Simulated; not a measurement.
# Cu3Ni: what a guessed cell relaxes into, part 3 of 3

Where does this trial cell of Cu3Ni go when cell and atoms are let free?

DFT PBE, scalar-relativistic, plane waves, PAW.

## (4) Relaxation on the finer mesh

The end of the coarse run is made exact in the group found at a tolerance of 0.06 Å and reduced to its primitive cell. The moments had died out, so spin is switched off.

input.yaml reads:

```yaml
crystal:
  lattice:
    - [3.9403769041, 0.0, 0.0]
    - [-1.9701884521, 3.4124664995, 0.0]
    - [0.0, 0.0, 4.6925529733]
  atoms:
    - { symbol: Cu, position: [0.0, 0.0, 0.6551829566] }
    - { symbol: Cu, position: [0.3333333333, 0.6666666667, 0.7780122631] }
    - { symbol: Cu, position: [0.6666666667, 0.3333333333, 0.4326119812] }
    - { symbol: Ni, position: [0.6666666667, 0.3333333333, 0.9376825392] }
basis:
  ecutwfc: 420
kpoints:
  mp_grid: { grid: [12, 12, 10] }
hamiltonian:
  xc: pbe
scf:
  occupations: { method: gaussian, width: 0.1 }
output:
  forces: true
  stress: true
  eigenvalues: true
relax:
  adjacent_minimum: "off"
  f_tol: 0.01
  max_steps: 80
  cell: { stress_tol: 0.05 }
```

The run is started by

```bash
$ dft run input.yaml --threads 4 --pin off --max-ram 8192MiB --backend cpu --events-out ev --progress --plain --runs-dir out
```

The program printed:

```text
Warning: RAYON_NUM_THREADS=4 ignored (pool sized by the plan → 4); use --threads N
Engine: dft, aarch64-unknown-linux-gnu
Pseudopotentials: kind: paw
Pseudopotential: Cu, paw, valence charge 19, recommended cutoff 420 eV (normal), Cu.paw
Pseudopotential: Ni, paw, valence charge 18, recommended cutoff 420 eV (normal), Ni.paw
Functional definition: PBE
  parameter kappa = 0.804
  parameter beta = 0.06672455060314922
  exchange = pbe_x(kappa = kappa, mu = beta*pi^2/3)
  correlation = pbe_c(beta = beta)
Crystal: 4 atoms, lattice volume = 63.098 Å³
Basis set: ecut = 420 eV, 1239 PW (Γ), exchange–correlation on 54×54×64 points (8 copies of the dense FFT grid, shifted against one another)
Bands: 45, of which v1, the nominal top of the filled ones, is band 38 counted from 1 (37 counted from 0)
Symmetry: 6 space group operations
Space group: P3m1 (ITA 156), of the structure as read, at distance tolerance 4.0e-5 Å
k-points: 162 of 1440 (time reversal used)
Non-local potential: Cu, projectors of the file, l = 0: 3, l = 1: 2, l = 2: 3, l = 3: 1
Non-local potential: Ni, projectors of the file, l = 0: 3, l = 1: 2, l = 2: 3, l = 3: 1
PAW form: soft (Blöchl's): semilocal exchange-correlation on the pseudo side does not see the compensation charge
PAW one-centre angular grid: Cu, 590 points (default); XC on 64 Gauss nodes
PAW one-centre angular grid: Ni, 590 points (default); XC on 64 Gauss nodes
Initial density: superposition of atomic densities (neutral atoms: chi_scale 0, normalization atom), corrected by the library's trained network
Initial wavefunctions: pseudopotential atomic-orbital guess
Functional: x = pbe(κ = 0.804, μ = 0.2195149727645171), c = pbe(β = 0.06672455060314922)
SCF iter   1: F=—  HF=-25712.844823 eV  |F-HF|=—  |Δ(HF+E_count)|=         —  Δρ=7.60e-3  dr2=1.93e-2  ethr=1.77e-3  ⟨swp⟩=5.8  Hψ=24291  notcnv=0  defer=17
preconditioner: auto → LDOS  [metal: Δε(μ)=0.006 eV  Ē_g=7.957 eV  σ=0.100 eV  W_gap=0.03  n_scr=22 (ndim 8)  ℏωp=30.7 eV  f_vac=0.154  D(μ)=2.48/eV (n_scr^D=20)  β→1.0]
SCF iter   2: F=—  HF=-25712.850162 eV  |F-HF|=—  |Δ(HF+E_count)|=   5.34e-3  Δρ=1.17e-2  dr2=4.67e-2  ethr=2.57e-5  ⟨swp⟩=2.0  Hψ=15385  notcnv=0  defer=356
SCF iter   3: F=—  HF=-25712.844421 eV  |F-HF|=—  |Δ(HF+E_count)|=   5.74e-3  Δρ=6.05e-3  dr2=1.31e-2  ethr=2.57e-5  ⟨swp⟩=2.0  Hψ=13488  notcnv=0  defer=356
SCF iter   4: F=—  HF=-25712.841864 eV  |F-HF|=—  |Δ(HF+E_count)|=   2.56e-3  Δρ=2.32e-3  dr2=2.38e-3  ethr=1.74e-5  ⟨swp⟩=2.0  Hψ=8918  notcnv=0  defer=356
SCF iter   5: F=—  HF=-25712.841634 eV  |F-HF|=—  |Δ(HF+E_count)|=   2.30e-4  Δρ=8.41e-4  dr2=3.74e-4  ethr=3.17e-6  ⟨swp⟩=1.0  Hψ=6906  notcnv=0  defer=356
SCF iter   6: F=—  HF=-25712.841622 eV  |F-HF|=—  |Δ(HF+E_count)|=   1.25e-5  Δρ=3.30e-4  dr2=5.03e-5  ethr=4.98e-7  ⟨swp⟩=1.0  Hψ=6914  notcnv=0  defer=356
SCF iter   7: F=—  HF=-25712.841595 eV  |F-HF|=—  |Δ(HF+E_count)|=   2.67e-5  Δρ=5.46e-5  dr2=1.38e-6  ethr=6.71e-8  ⟨swp⟩=2.0  Hψ=9326  notcnv=0  defer=356
SCF iter   8: F=—  HF=-25712.841596 eV  |F-HF|=—  |Δ(HF+E_count)|=   5.24e-7  Δρ=1.88e-5  dr2=1.31e-7  ethr=1.84e-9  ⟨swp⟩=2.0  Hψ=10410  notcnv=0  defer=356
SCF iter   9: F=-25712.841596 eV  HF=-25712.841596 eV  |F-HF|=5.55e-8  |Δ(HF+E_count)|=   6.38e-8  Δρ=1.12e-5  dr2=5.10e-8  ethr=1.33e-10  ⟨swp⟩=8.0  Hψ=30852  notcnv=0
SCF 1 converged in 9 iterations: F = -25712.841596 eV  dr2 = 5.10e-8
relax step   1: F+E_penalty+E_count = -25712.84159577 eV  Δ(F+E_penalty+E_count) = +0.000e0 eV  max|allowed force component| = 2.017e-2 eV/Å  Δτ_max = 0.0000 Å  P = -0.045 GPa  Ω = 63.098 Å³  (9 SCF iters, dr2 threshold 1.00e-7 eV, accepted)
Crystal: 4 atoms, lattice volume = 63.072 Å³
Initial density: handed on by an earlier stage of this run
Initial wavefunctions: those handed on with the density
iter 1 solved again at ethr=1.80e-7 eV; its pass at ethr=3.10e-3 eV (dr2=1.35e-4 eV) is discarded
SCF iter   1: F=—  HF=-25712.842471 eV  |F-HF|=—  |Δ(HF+E_count)|=         —  Δρ=4.67e-4  dr2=1.29e-4  ethr=1.80e-7  ⟨swp⟩=2.9  Hψ=30666  notcnv=0
preconditioner: auto → LDOS  [metal: Δε(μ)=0.015 eV  Ē_g=7.944 eV  σ=0.100 eV  W_gap=0.08  n_scr=22 (ndim 8)  ℏωp=30.7 eV  f_vac=0.155  D(μ)=2.54/eV (n_scr^D=22)  β→1.0]
SCF iter   2: F=—  HF=-25712.842436 eV  |F-HF|=—  |Δ(HF+E_count)|=   3.51e-5  Δρ=2.92e-4  dr2=2.89e-5  ethr=1.71e-7  ⟨swp⟩=2.2  Hψ=10733  notcnv=0
SCF iter   3: F=—  HF=-25712.842438 eV  |F-HF|=—  |Δ(HF+E_count)|=   2.03e-6  Δρ=2.94e-4  dr2=3.22e-5  ethr=3.85e-8  ⟨swp⟩=2.0  Hψ=13040  notcnv=0
SCF iter   4: F=—  HF=-25712.842432 eV  |F-HF|=—  |Δ(HF+E_count)|=   5.57e-6  Δρ=1.24e-4  dr2=6.10e-6  ethr=3.85e-8  ⟨swp⟩=2.5  Hψ=9711  notcnv=0
SCF iter   5: F=-25712.842431 eV  HF=-25712.842431 eV  |F-HF|=4.40e-7  |Δ(HF+E_count)|=   1.05e-6  Δρ=3.05e-5  dr2=3.97e-7  ethr=5.33e-10  ⟨swp⟩=3.7  Hψ=29911  notcnv=0
SCF 2 converged in 5 iterations: F = -25712.842431 eV  dr2 = 3.97e-7
relax step   2: F+E_penalty+E_count = -25712.84243057 eV  Δ(F+E_penalty+E_count) = -8.348e-4 eV  max|allowed force component| = 1.531e-2 eV/Å  Δτ_max = 0.0011 Å  P = -0.026 GPa  Ω = 63.072 Å³  energy of the carried Pulay correction = +1.301e-5 eV  (5 SCF iters, dr2 threshold 4.00e-7 eV, accepted)
Crystal: 4 atoms, lattice volume = 63.031 Å³
iter 1 solved again at ethr=6.47e-7 eV; its pass at ethr=3.10e-3 eV (dr2=4.85e-4 eV) is discarded
SCF iter   1: F=—  HF=-25712.843243 eV  |F-HF|=—  |Δ(HF+E_count)|=         —  Δρ=9.53e-4  dr2=4.67e-4  ethr=6.47e-7  ⟨swp⟩=3.0  Hψ=32939  notcnv=0
preconditioner: auto → LDOS  [metal: Δε(μ)=0.005 eV  Ē_g=7.948 eV  σ=0.100 eV  W_gap=0.03  n_scr=22 (ndim 8)  ℏωp=30.7 eV  f_vac=0.155  D(μ)=2.57/eV (n_scr^D=22)  β→1.0]
SCF iter   2: F=—  HF=-25712.843196 eV  |F-HF|=—  |Δ(HF+E_count)|=   4.66e-5  Δρ=5.32e-4  dr2=1.11e-4  ethr=6.23e-7  ⟨swp⟩=2.0  Hψ=10759  notcnv=0
SCF iter   3: F=—  HF=-25712.843186 eV  |F-HF|=—  |Δ(HF+E_count)|=   1.02e-5  Δρ=5.89e-4  dr2=1.27e-4  ethr=1.48e-7  ⟨swp⟩=2.0  Hψ=13099  notcnv=0
SCF iter   4: F=—  HF=-25712.843159 eV  |F-HF|=—  |Δ(HF+E_count)|=   2.73e-5  Δρ=1.41e-4  dr2=8.29e-6  ethr=1.48e-7  ⟨swp⟩=2.0  Hψ=10278  notcnv=0
SCF iter   5: F=—  HF=-25712.843158 eV  |F-HF|=—  |Δ(HF+E_count)|=   1.26e-6  Δρ=5.41e-5  dr2=1.27e-6  ethr=1.11e-8  ⟨swp⟩=2.0  Hψ=10610  notcnv=0
SCF iter   6: F=-25712.843158 eV  HF=-25712.843158 eV  |F-HF|=4.89e-8  |Δ(HF+E_count)|=   2.35e-8  Δρ=1.13e-5  dr2=8.37e-8  ethr=5.33e-10  ⟨swp⟩=5.0  Hψ=30475  notcnv=0
SCF 3 converged in 6 iterations: F = -25712.843158 eV  dr2 = 8.37e-8
relax step   3: F+E_penalty+E_count = -25712.84315770 eV  Δ(F+E_penalty+E_count) = -7.271e-4 eV  max|allowed force component| = 1.120e-2 eV/Å  Δτ_max = 0.0042 Å  P = +0.019 GPa  Ω = 63.031 Å³  energy of the carried Pulay correction = +3.288e-5 eV  (6 SCF iters, dr2 threshold 4.00e-7 eV, accepted)
Crystal: 4 atoms, lattice volume = 63.054 Å³
iter 1 solved again at ethr=5.54e-8 eV; its pass at ethr=3.10e-3 eV (dr2=4.16e-5 eV) is discarded
SCF iter   1: F=—  HF=-25712.843209 eV  |F-HF|=—  |Δ(HF+E_count)|=         —  Δρ=3.03e-4  dr2=4.14e-5  ethr=5.54e-8  ⟨swp⟩=2.3  Hψ=25641  notcnv=0
preconditioner: auto → LDOS  [metal: Δε(μ)=0.006 eV  Ē_g=7.948 eV  σ=0.100 eV  W_gap=0.04  n_scr=22 (ndim 8)  ℏωp=30.7 eV  f_vac=0.155  D(μ)=2.58/eV (n_scr^D=22)  β→1.0]
SCF iter   2: F=—  HF=-25712.843186 eV  |F-HF|=—  |Δ(HF+E_count)|=   2.28e-5  Δρ=2.14e-4  dr2=1.71e-5  ethr=5.52e-8  ⟨swp⟩=2.0  Hψ=11716  notcnv=0
SCF iter   3: F=—  HF=-25712.843182 eV  |F-HF|=—  |Δ(HF+E_count)|=   3.30e-6  Δρ=2.04e-4  dr2=1.50e-5  ethr=2.28e-8  ⟨swp⟩=2.0  Hψ=13057  notcnv=0
SCF iter   4: F=—  HF=-25712.843174 eV  |F-HF|=—  |Δ(HF+E_count)|=   8.70e-6  Δρ=7.98e-5  dr2=2.62e-6  ethr=1.99e-8  ⟨swp⟩=2.5  Hψ=9990  notcnv=0
SCF iter   5: F=—  HF=-25712.843169 eV  |F-HF|=—  |Δ(HF+E_count)|=   4.29e-6  Δρ=2.14e-5  dr2=1.69e-7  ethr=3.49e-9  ⟨swp⟩=2.0  Hψ=8833  notcnv=0
SCF iter   6: F=—  HF=-25712.843169 eV  |F-HF|=—  |Δ(HF+E_count)|=   2.86e-8  Δρ=4.59e-6  dr2=8.17e-9  ethr=2.26e-10  ⟨swp⟩=2.0  Hψ=9964  notcnv=0
SCF iter   7: F=-25712.843169 eV  HF=-25712.843169 eV  |F-HF|=6.80e-10  |Δ(HF+E_count)|=   1.43e-9  Δρ=1.21e-6  dr2=3.21e-10  ethr=1.05e-11  ⟨swp⟩=4.0  Hψ=26053  notcnv=0
SCF 4 converged in 7 iterations: F = -25712.843169 eV  dr2 = 3.21e-10
relax step   4: F+E_penalty+E_count = -25712.84316945 eV  Δ(F+E_penalty+E_count) = -1.174e-5 eV  max|allowed force component| = 7.997e-3 eV/Å  Δτ_max = 0.0017 Å  P = -0.004 GPa  Ω = 63.054 Å³  energy of the carried Pulay correction = +2.169e-5 eV  (7 SCF iters, dr2 threshold 7.84e-9 eV, accepted)
Initial wavefunctions: pseudopotential atomic-orbital guess (no wavefunctions were taken with the density)
iter 1 solved again at ethr=8.55e-8 eV; its pass at ethr=3.10e-3 eV (dr2=6.41e-5 eV) is discarded
SCF iter   1: F=—  HF=-25712.843150 eV  |F-HF|=—  |Δ(HF+E_count)|=         —  Δρ=6.54e-5  dr2=7.02e-8  ethr=8.55e-8  ⟨swp⟩=3.3  Hψ=44850  notcnv=0
preconditioner: auto → LDOS  [metal: Δε(μ)=0.006 eV  Ē_g=7.947 eV  σ=0.100 eV  W_gap=0.03  n_scr=22 (ndim 8)  ℏωp=30.7 eV  f_vac=0.155  D(μ)=2.58/eV (n_scr^D=22)  β→1.0]
SCF iter   2: F=—  HF=-25712.843158 eV  |F-HF|=—  |Δ(HF+E_count)|=   8.14e-6  Δρ=1.58e-5  dr2=1.06e-7  ethr=9.36e-11  ⟨swp⟩=2.8  Hψ=14833  notcnv=0
SCF iter   3: F=—  HF=-25712.843158 eV  |F-HF|=—  |Δ(HF+E_count)|=   2.95e-9  Δρ=1.58e-5  dr2=8.70e-8  ethr=9.36e-11  ⟨swp⟩=2.0  Hψ=13061  notcnv=0
SCF iter   4: F=—  HF=-25712.843158 eV  |F-HF|=—  |Δ(HF+E_count)|=   1.75e-8  Δρ=3.54e-6  dr2=4.14e-9  ethr=9.36e-11  ⟨swp⟩=2.0  Hψ=10163  notcnv=0
SCF iter   5: F=—  HF=-25712.843158 eV  |F-HF|=—  |Δ(HF+E_count)|=  2.18e-11  Δρ=1.26e-6  dr2=7.41e-10  ethr=5.52e-12  ⟨swp⟩=2.0  Hψ=10644  notcnv=0
SCF iter   6: F=—  HF=-25712.843158 eV  |F-HF|=—  |Δ(HF+E_count)|=  2.55e-11  Δρ=7.65e-7  dr2=2.71e-10  ethr=1.00e-12  ⟨swp⟩=1.0  Hψ=7291  notcnv=0
SCF iter   7: F=-25712.843158 eV  HF=-25712.843158 eV  |F-HF|=1.09e-11  |Δ(HF+E_count)|=  1.46e-11  Δρ=1.39e-7  dr2=8.63e-12  ethr=1.00e-12  ⟨swp⟩=3.4  Hψ=27973  notcnv=0
SCF 5 converged in 7 iterations: F = -25712.843158 eV  dr2 = 8.63e-12
relax step   5: F+E_penalty+E_count = -25712.84315812 eV  Δ(F+E_penalty+E_count) = +1.132e-5 eV  max|allowed force component| = 7.976e-3 eV/Å  Δτ_max = 0.0000 Å  P = -0.004 GPa  Ω = 63.054 Å³  stress off target by 1.17e-2 GPa  SCF on the basis re-selected at this cell (its energy is not comparable with the rows above)  (7 SCF iters)
basis re-selected at this cell: Δ(F+E_penalty+E_count) = +1.132e-5 eV, ΔP = -0.000 GPa vs the last step (what re-selecting the basis moved, of the pressure what is left beyond the Pulay correction that the steps carried, after the strain that the cell walked since its last selection, with what the two solves' SCF thresholds leave and, on support functions, any second-order correction that the steps lacked; it is no measure of the basis error at this ecutwfc). This SCF's stress stands 1.17e-2 GPa from its target on what of the cell is left free (relax.cell.stress_tol is 5.00e-2 GPa) and its largest allowed force component is 7.98e-3 eV/Å (relax.f_tol is 1.00e-2 eV/Å): within both
SCF converged after 7 iterations
Free energy (F): -25712.843158 eV
Harris-Foulkes:  -25712.843158 eV  (|F-HF|=1.09e-11)
Internal energy: -25712.830253 eV  (E = F + TS)
E sigma→0 (E₀):  -25712.836706 eV
Entropy (-TS):   -0.012905 eV (-3.226 meV/atom)
Fermi energy:    11.089007 eV
--- Per-component energies (eV) ---
  E_band       = -1771.404155
  E_kinetic    = 1182.491953
  E_local      = -19932.435755  (includes V_loc(G=0)·N_el)
  E_nonlocal   = 1815.482711
  E_hartree    = 8755.853625
  E_xc         = -349.392179
  E_vxc        = -450.420107  (∫ρ·V_xc dr)
  E_paw        = -6627.768092  (= ΣΔE_a)
  E_vpaw       = -1898.231329  (= ΣTr[D̂ρ^β])
  E_aug_tail   = 0.001251  (compensation charges beyond the density's cutoff)
  E_ewald      = -10557.063767
  E_smearing   = -0.012905  (= −TS)
  E_closure    = 0.000000  (closes the sum)
  Σ components = -25712.843158   (vs F -25712.843158, Δ=0.00e0)
--- Forces (eV/Å), atoms counted from 1 ---
  atom   1  Cu     0.00000000     0.00000000     0.00797579
  atom   2  Cu    -0.00000000     0.00000000    -0.00431508
  atom   3  Cu     0.00000000     0.00000000    -0.00075472
  atom   4  Ni    -0.00000000     0.00000000    -0.00290570
  max |Σ_I F_I| component: 2.87e-7 eV/Å
--- Stress (GPa, compression-positive) ---
       -0.011368       0.000000      -0.000000
        0.000000      -0.011368      -0.000000
        0.000000       0.000000       0.011746
  P = ⅓ Tr σ = -0.0037 GPa (-0.037 kbar)
--- Band table (eV; the first three rows and the last of 162) ---
  k-point 0: bands = ["-101.1733", "-101.0996", "-100.8728", "-91.2434", "-58.6254", "-58.6254", "-58.5033", "-58.5033", "-58.4238", "-58.3892", "-58.3615", "-58.2021", "-58.2021", "-51.7755", "-51.6080", "-51.6080", "3.4833", "7.2748", "7.2748", "7.8203", "7.9840", "7.9840", "8.1978", "8.1978", "8.2921", "8.5483", "8.8935", "8.8935", "9.2991", "9.2991", "9.5084", "9.5084", "9.6857", "10.5286", "10.5286", "10.7334", "10.7334", "12.4767", "13.6102", "17.2434", "17.2434", "18.2626", "18.2626", "19.9894", "20.1736"]
  k-point 1: bands = ["-101.1733", "-101.0996", "-100.8728", "-91.2434", "-58.6254", "-58.6254", "-58.5033", "-58.5033", "-58.4238", "-58.3892", "-58.3614", "-58.2021", "-58.2021", "-51.7756", "-51.6080", "-51.6080", "3.5327", "7.2816", "7.2816", "7.8430", "7.9841", "7.9841", "8.1878", "8.1878", "8.2333", "8.5757", "8.9110", "8.9110", "9.2961", "9.2961", "9.5073", "9.5073", "9.6237", "10.5225", "10.5225", "10.7156", "10.7156", "11.8216", "14.4714", "17.3316", "17.3316", "18.2867", "18.2867", "20.0172", "20.2203"]
  k-point 2: bands = ["-101.1733", "-101.0996", "-100.8728", "-91.2434", "-58.6254", "-58.6254", "-58.5033", "-58.5033", "-58.4238", "-58.3892", "-58.3611", "-58.2021", "-58.2021", "-51.7761", "-51.6080", "-51.6080", "3.6719", "7.2994", "7.2994", "7.8355", "7.9845", "7.9845", "8.1391", "8.1638", "8.1638", "8.6339", "8.9548", "8.9548", "9.2877", "9.2877", "9.4696", "9.5044", "9.5044", "10.5062", "10.5062", "10.6697", "10.6697", "11.0316", "15.8704", "17.5840", "17.5840", "18.3565", "18.3565", "20.0973", "20.3611"]
  k-point 161: bands = ["-101.1716", "-101.1012", "-100.8728", "-91.2434", "-58.6337", "-58.6076", "-58.5275", "-58.4952", "-58.4195", "-58.3882", "-58.3601", "-58.2021", "-58.2017", "-51.7771", "-51.6084", "-51.6081", "6.7731", "6.9758", "7.0792", "7.7060", "8.0862", "8.1799", "8.3703", "8.4269", "8.6179", "8.8505", "8.9585", "9.0040", "9.2583", "9.2959", "9.5484", "9.5835", "9.6984", "9.8842", "9.9306", "10.2446", "10.7228", "11.5866", "11.7047", "12.0474", "13.3967", "13.6384", "23.5679", "23.8648", "24.1352"]
--- Relaxed structure (4 steps of the walk, 4 accepted, 1 SCFs on fresh bases) ---
  F+E_penalty+E_count = -25712.84315812 eV   max|allowed force component| = 7.976e-3 eV/Å   (the final SCF, on the basis selected at the relaxed cell)
  cell:  # Å, volume = 63.0539 Å³
    - [3.9523390566467977, 2.895521594636976e-11, 1.3238075178123174e-19]
    - [-1.9761695283484748, 3.4228260274110727, 3.972951179589912e-21]
    - [1.5765083023498114e-19, 9.648303627747815e-20, 4.6609355297802555]
  atoms:
    - { symbol: Cu, position: [-3.238150488543949e-17, -1.8503717076009984e-17, 0.6566515031084774] }
    - { symbol: Cu, position: [0.3333333333333333, 0.6666666666666669, 0.7780212209090333] }
    - { symbol: Cu, position: [0.6666666666666667, 0.3333333333333333, 0.43219750082788294] }
    - { symbol: Ni, position: [0.6666666666666667, 0.3333333333333333, 0.9366195152546065] }
```

Wall time 60 s (4 threads of Arm Neoverse V2, shared host); peak memory 0.63 GiB.

The steps of the relaxation:

```csv
step,energy from step 1 (eV/cell),largest force component (eV/Å),pressure (GPa),volume (Å³)
1,0.0000,0.0202,-0.04,63.10
2,-0.0008,0.0153,-0.03,63.07
3,-0.0016,0.0112,0.02,63.03
4,-0.0016,0.0080,0.00,63.05
5,-0.0016,0.0080,0.00,63.05
```

Step 1 is the start. Step 5 repeats the geometry before it on a plane-wave basis chosen anew for that cell, so its energy need not be comparable with the rows above.

|  | before | after | change |
| --- | --- | --- | --- |
| a (Å) | 3.940 | 3.952 | +0.3 % |
| b (Å) | 3.940 | 3.952 | +0.3 % |
| c (Å) | 4.693 | 4.661 | -0.7 % |
| volume (Å³/atom) | 15.77 | 15.76 | -0.1 % |
| shortest distance (Å) | 2.322 | 2.310 | -0.5 % |
| space group (0.01 Å) | P3m1 | P3m1 | same |

The run keeps the 6 symmetry operations of the start, so it could not have lowered the symmetry.

## (5) Summary of results

This closing draws on all 3 parts. Changes of volume or cell count from the first structure of part 1.

| quantity | value |
| --- | --- |
| symmetry at the end (tolerance 0.05 Å) | space group P3m1 (No. 156) |
| conventional cell | a = 3.952 Å, b = 3.952 Å, c = 4.661 Å, α = 90.00°, β = 90.00°, γ = 120.00° |
| volume | 15.76 Å³/atom |
| energy over the elements | +0.60 eV/atom |
| gap on the mesh | none (metal) |

**Reading.** The space group P3m1 (No. 156) is kept, and the volume per atom grows by 5.9 % from the first guess. With a positive formation energy it can't be a ground state. No finished test with a distortion of lower symmetry is shown, so the end may be a saddle point. A spin-polarised run here lost its starting moments, which speaks against magnetism, though one start doesn't rule it out. Other magnetic orders were not searched.
